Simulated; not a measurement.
**WO: magnetic states**

The task, for WO: relax the cell, then find which magnetic order is lowest.

Computed with an electronic-structure code (DFT PBEsol, scalar-relativistic, plane waves, PAW, unless a step's input says otherwise).

### Step 1. The system as given

It takes space group F-43m (No. 216, cubic). Conventional cell: a = 4.357 Å, b = 4.357 Å, c = 4.357 Å, α = 90.00°, β = 90.00°, γ = 90.00°. W (site symmetry -43m) is surrounded by 4 O at 1.89 Å. O (site symmetry -43m) is surrounded by 4 W at 1.89 Å.

Coordinates:

```cif
data_structure
_symmetry_space_group_name_H-M 'P 1'
_symmetry_Int_Tables_number 1
_cell_length_a 3.0808
_cell_length_b 3.0808
_cell_length_c 3.0808
_cell_angle_alpha 60.000
_cell_angle_beta 60.000
_cell_angle_gamma 60.000
_cell_volume 20.68
loop_
_atom_site_label
_atom_site_type_symbol
_atom_site_fract_x
_atom_site_fract_y
_atom_site_fract_z
_atom_site_occupancy
W1 W 0.00000 0.00000 0.00000 1
O1 O 0.25000 0.25000 0.25000 1
```

This is a hypothetical structure, made by putting the elements on a prototype's sites.

### Step 2. Probe: one point at the start

File input.yaml:

```yaml
crystal:
  lattice:
    - [0.0, 2.1784500668, 2.1784500668]
    - [2.1784500668, 0.0, 2.1784500668]
    - [2.1784500668, 2.1784500668, 0.0]
  atoms:
    - { symbol: W, position: [0.0, 0.0, 0.0], spin: 1.0 }
    - { symbol: O, position: [0.25, 0.25, 0.25] }
basis:
  ecutwfc: 420
kpoints:
  mp_grid: { grid: [8, 8, 8] }
hamiltonian:
  xc: pbesol
scf:
  occupations: { method: gaussian, width: 0.1 }
  lower_state_search: "off"
output:
  forces: true
  stress: true
  eigenvalues: true
  populations: true
magnetization:
  spin_polarized: true
```

Run with:

```sh
> dft run input.yaml --threads 1 --pin off --max-ram 2560MiB --backend cpu --events-out ev --progress --plain --runs-dir out
```

Standard output, shortened:

```text
[...]
SCF converged after 14 iterations
Magnetization: -0.0000 μB (10.0000 up, 10.0000 down)
Absolute magnetization: 0.0000 μB (∫|ρ↑−ρ↓|, with the PAW one-centre terms)
Spin contamination: 0.0000 ħ² per cell (⟨S²⟩ above its minimum at these occupations)
Per-site moments (μB) at R_I (Å): [(-1.8567690227286197e-7, 0.7782196532239419), (-2.0850666316856157e-7, 0.7782196532239419)]
Free energy (F): -10814.424117 eV
[...]
E sigma→0 (E₀):  -10814.421745 eV
Entropy (-TS):   -0.004743 eV (-2.372 meV/atom)
Fermi energy:    21.756682 eV
[...]
--- Forces (eV/Å), atoms counted from 1 ---
  atom   1  W     -0.00000000    -0.00000000     0.00000000
  atom   2  O      0.00000000    -0.00000000    -0.00000000
[...]
--- Stress (GPa, compression-positive) ---
       79.360306       0.000000      -0.000000
        0.000000      79.360306      -0.000000
       -0.000000       0.000000      79.360306
  P = ⅓ Tr σ = 79.3603 GPa (793.603 kbar)
--- Band table (eV; the first three rows and the last of 58) ---
  k-point 0 ↑: bands = ["-53.1158", "-17.2839", "-17.2839", "-17.2839", "-2.1159", "11.3010", "11.3010", "11.3010", "18.8522", "21.4600", "21.4600", "26.7552", "26.7552", "26.7552", "36.9521"]
[...]
--- Löwdin populations: 2 sites ---
  site symbol       q [e]    m [muB]
     0      W     13.3928    -0.0000
     1      O      6.4382    -0.0000
  spilling = 0.008453 (of n_electrons = 20.000000)
```

Wall time 2.7 s (1 thread of Intel Xeon Platinum 8488C (Sapphire Rapids), shared host); peak memory 0.32 GiB.

Site by site:

```csv
atom,Löwdin electrons
W1,13.39
O2,6.44
```

The Löwdin counts miss 0.17 of the 20 electrons, which the atomic orbitals do not span, so they are no charges.

Read-out: pressure 79.4 GPa, largest force 0.00 eV/Å, gap on this mesh none (metal). Stress or forces are large, so a loose relaxation on a coarse mesh comes first.

(Continued in part 2 of 3.)
